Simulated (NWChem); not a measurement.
```csv
,SMILES,formula,geometry optimised at
A,S[Si](S)(F)F,SiH2S2F2,PBE0/def2-SVP
B,O[SiH]1O[SiH2]O1,Si2H4O3,B3LYP/6-31G* (spherical d)
C,CC(F)(F)C=O,C3H4F2O,PBE-D3(BJ)/def2-SVP
D,I/C=C\I,C2H2I2,PBE0/def2-SVP
```

Q: Rank by dipole moment, lowest first, as NWChem gives it at BHandHLYP/def2-SVP; def2 core potentials past Kr. Flexible species stand in one conformer each, which need not be the lowest.

A: C (0.78 D), D (1.13 D), B (1.47 D), A (2.49 D)
